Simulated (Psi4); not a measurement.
# CH2NOSn (SMILES O=C=[N][SnH2]): UM06-2X/def2-SVP (core potential)

Aim: the energy change on altering one bond length of CH2NOSn at UM06-2X/def2-SVP (core potential), from 2 runs. 

The calculation is run with Psi4 1.11.

## Step 1: Starting point

The species is CH2NOSn (6 atoms), meant as a doublet with charge 0. SMILES: `O=C=[N][SnH2]`. The shape is that of a PBE0-D4/def2-TZVP optimisation.

Bond lengths: O1–C2 1.169 Å, C2–N3 1.200 Å, N3–Sn4 2.028 Å, Sn4–H5 1.720 Å, Sn4–H6 1.722 Å. Angles: O1–C2–N3 177.0°, C2–N3–Sn4 143.1°, N3–Sn4–H5 103.3°, N3–Sn4–H6 104.0°, H5–Sn4–H6 112.0°.

## Step 2: Energy and forces at UM06-2X/def2-SVP (core potential)

Contents of ch2nosn.py:

```python
import psi4

psi4.set_memory(2200000000)
psi4.set_num_threads(1)
psi4.set_output_file('output.dat', False)

molecule = psi4.geometry("""
0 2
O      2.96743693    -4.02473870     2.31944985
C      2.02087312    -2.27012799     1.36948452
N      1.15008732    -0.41063749     0.40761393
Sn    -2.01917236     0.99475183    -1.22756609
H     -0.89686402     2.45494321    -3.90625287
H     -3.14280352     3.13505564     0.94977635
units bohr
symmetry c1
""")

options = {'reference': 'uks', 'puream': True, 'e_convergence': 1e-09, 'd_convergence': 1e-08, 'scf_type': 'pk', 'dft_radial_points': 99, 'dft_spherical_points': 590, 'maxiter': 100}
psi4.set_options(options)

result, w = psi4.gradient("m06-2x/def2-SVP", molecule=molecule, return_wfn=True)
print('gradient / Eh bohr^-1')
print(result.np.round(6))
print(f'energy = {w.energy():.10f} Eh')
```

Started as:

```sh
$ python ch2nosn.py
```

output.dat, shortened:

```text
[...]
    !!!  WARNING: ECP capability is in beta. Please check occupations closely.  !!!
[...]
  Running in c1 symmetry.
[...]
  Nuclear repulsion =  157.383907045319376
[...]
  Multiplicity = 2
[...]
  Nalpha       = 23
  Nbeta        = 22
[...]
    Number of basis functions: 78
[...]
   @UKS iter   1:  -383.10308155882933   -1.60007e+00   8.51283e-03 DIIS/ADIIS
[...]
   @UKS iter  14:  -383.29294931533491   -1.05729e-11   9.22485e-09 DIIS
[...]
   @S^2 Observed:                7.531370977E-01
[...]
    Orbital Energies [Eh]
    ---------------------
    Alpha Occupied:
       1A    -19.662660     2A    -14.765307     3A    -10.680349
       4A     -5.357522     5A     -3.673790     6A     -3.671718
       7A     -3.668163     8A     -1.200353     9A     -1.190096
      10A     -1.184399    11A     -1.183224    12A     -1.179838
      13A     -1.179229    14A     -1.007384    15A     -0.641812
      16A     -0.574103    17A     -0.533404    18A     -0.532632
      19A     -0.488681    20A     -0.411736    21A     -0.375640
      22A     -0.347816    23A     -0.281042
    Alpha Virtual:
      24A      0.013251    25A      0.056157    26A      0.069811
[...]
  @UKS Final Energy:  -383.29294931533491
   => Energetics <=
    Nuclear Repulsion Energy =            157.3839070453193756
    One-Electron Energy =                -918.4452158953517937
    Two-Electron Energy =                 396.9242318877355160
    DFT Exchange-Correlation Energy =     -19.1558723530379744
    Empirical Dispersion Energy =           0.0000000000000000
    VV10 Nonlocal Energy =                  0.0000000000000000
    Total Energy =                       -383.2929493153349085
[...]
 Multipole Moments:
 ------------------------------------------------------------------------------------
     Multipole            Electronic (a.u.)      Nuclear  (a.u.)        Total (a.u.)
 ------------------------------------------------------------------------------------
 L = 1.  Multiply by 2.5417464519 to convert [e a0] to [Debye]
 Dipole X            :        -40.0362110           38.9273593           -1.1088517
 Dipole Y            :         29.3232893          -28.7790783            0.5442109
 Dipole Z            :        -25.2510289           24.6250062           -0.6260227
 Magnitude           :                                                    1.3847823
[...]
  -Total Gradient:
     Atom            X                  Y                   Z
    ------   -----------------  -----------------  -----------------
       1        0.000673488866    -0.000093692169     0.000277554169
       2       -0.007089535355     0.005671434968    -0.004500794481
       3       -0.002913658844     0.001277415636    -0.001374331043
       4        0.007885756495    -0.003388647297     0.004544795456
       5       -0.000146048465    -0.001475317298     0.002529513545
       6        0.001566186675    -0.001955678160    -0.001426440858
[...]
```

Standard output:

```text
gradient / Eh bohr^-1
[[ 6.730e-04 -9.400e-05  2.780e-04]
 [-7.090e-03  5.671e-03 -4.501e-03]
 [-2.914e-03  1.277e-03 -1.374e-03]
 [ 7.886e-03 -3.389e-03  4.545e-03]
 [-1.460e-04 -1.475e-03  2.530e-03]
 [ 1.566e-03 -1.956e-03 -1.426e-03]]
energy = -383.2929493153 Eh
```

It took 35 s on 1 thread of Intel Xeon Platinum 8488C (Sapphire Rapids), shared host; peak memory 1 GiB.

## Step 3: The distorted shape: the energy at UM06-2X/def2-SVP (core potential)

Contents of ch2nosn.xyz:

```xyz
6
CH2NOSn
O      1.392116    -2.361628     1.652683
C      0.891216    -1.433128     1.149983
N      0.430416    -0.449128     0.640983
Sn    -1.246684     0.294572    -0.224317
H     -0.474600     1.299100    -2.067100
H     -1.841284     1.427172     0.927883
```

Contents of run_ase.py:

```python
import numpy as np
from ase.calculators.psi4 import Psi4
from ase.io import read

atoms = read('ch2nosn.xyz')
calc = Psi4(atoms=atoms, method='m06-2x', basis='def2-SVP', memory='2200MB', num_threads=1, charge=0, multiplicity=2, label='ch2nosn', reference='uks')
calc.psi4.set_options({'puream': True, 'e_convergence': 1e-09, 'd_convergence': 1e-08, 'scf_type': 'pk', 'dft_radial_points': 99, 'dft_spherical_points': 590, 'maxiter': 100})
atoms.calc = calc

print(f'energy: {atoms.get_potential_energy():.6f} eV')
```

Started as:

```sh
$ python run_ase.py
```

ch2nosn.dat, shortened:

```text
[...]
    !!!  WARNING: ECP capability is in beta. Please check occupations closely.  !!!
[...]
  Running in c1 symmetry.
[...]
  Nuclear repulsion =  155.524930531524546
[...]
  Multiplicity = 2
[...]
  Nalpha       = 23
  Nbeta        = 22
[...]
    Number of basis functions: 78
[...]
   @UKS iter   1:  -383.07095024766403   -1.64191e+00   8.50921e-03 ADIIS/DIIS
[...]
   @UKS iter  17:  -383.26092408049453   -7.95808e-13   4.00695e-09 DIIS
[...]
   @S^2 Observed:                7.661027710E-01
[...]
    Orbital Energies [Eh]
    ---------------------
    Alpha Occupied:
       1A    -19.668226     2A    -14.771466     3A    -10.686518
       4A     -5.368422     5A     -3.684584     6A     -3.682182
       7A     -3.678763     8A     -1.205900     9A     -1.199041
      10A     -1.194686    11A     -1.192284    12A     -1.190314
      13A     -1.188744    14A     -1.013559    15A     -0.639728
      16A     -0.577615    17A     -0.538504    18A     -0.536976
      19A     -0.482614    20A     -0.390570    21A     -0.376899
      22A     -0.347975    23A     -0.288285
    Alpha Virtual:
      24A     -0.016160    25A      0.015806    26A      0.057762
[...]
  @UKS Final Energy:  -383.26092408049453
   => Energetics <=
    Nuclear Repulsion Energy =            155.5249305315245465
    One-Electron Energy =                -914.4728874477347063
    Two-Electron Energy =                 394.8123933792591060
    DFT Exchange-Correlation Energy =     -19.1253605435434793
    Empirical Dispersion Energy =           0.0000000000000000
    VV10 Nonlocal Energy =                  0.0000000000000000
    Total Energy =                       -383.2609240804945330
[...]
 Multipole Moments:
 ------------------------------------------------------------------------------------
     Multipole            Electronic (a.u.)      Nuclear  (a.u.)        Total (a.u.)
 ------------------------------------------------------------------------------------
 L = 1.  Multiply by 2.5417464519 to convert [e a0] to [Debye]
 Dipole X            :        -40.3534443           39.1709152           -1.1825291
 Dipole Y            :         28.8283229          -28.4621978            0.3661252
 Dipole Z            :        -24.3015948           24.0436962           -0.2578986
 Magnitude           :                                                    1.2644898
[...]
```

Standard output:

```text
energy: -10429.060953 eV
```

Run time: 34 s. Hardware: 1 thread of Intel Xeon Platinum 8488C (Sapphire Rapids), shared host; peak memory 1 GiB.

## Step 4: Outcome

Level: UM06-2X/def2-SVP (core potential).

| quantity | value |
| --- | --- |
| first shape: total energy | -383.29295 Eh |
| first shape: dipole moment | 3.52 D |
| first shape: HOMO energy (highest over α and β) | -7.65 eV |
| first shape: LUMO energy (lowest over α and β) | -3.24 eV |
| first shape: ⟨S²⟩ | 0.753 |
| first shape: largest force on an atom | 0.521 eV/Å |
| distorted shape: total energy | -383.26092 Eh |
| distorted shape: dipole moment | 3.21 D |
| distorted shape: HOMO energy (highest over α and β) | -7.84 eV |
| distorted shape: LUMO energy (lowest over α and β) | -3.36 eV |
| distorted shape: ⟨S²⟩ | 0.766 |
| energy change with the Sn4–H5 bond stretched from 1.720 to 2.236 Å | 0.871 eV |

**Reading.** With the Sn4–H5 bond stretched from 1.720 to 2.236 Å the energy rises by 0.87 eV (20.1 kcal/mol). The first shape isn't relaxed at this level, so the change isn't measured from a minimum. The largest force (first shape) is 0.52 eV/Å: the shape isn't a stationary point for this species at this level.
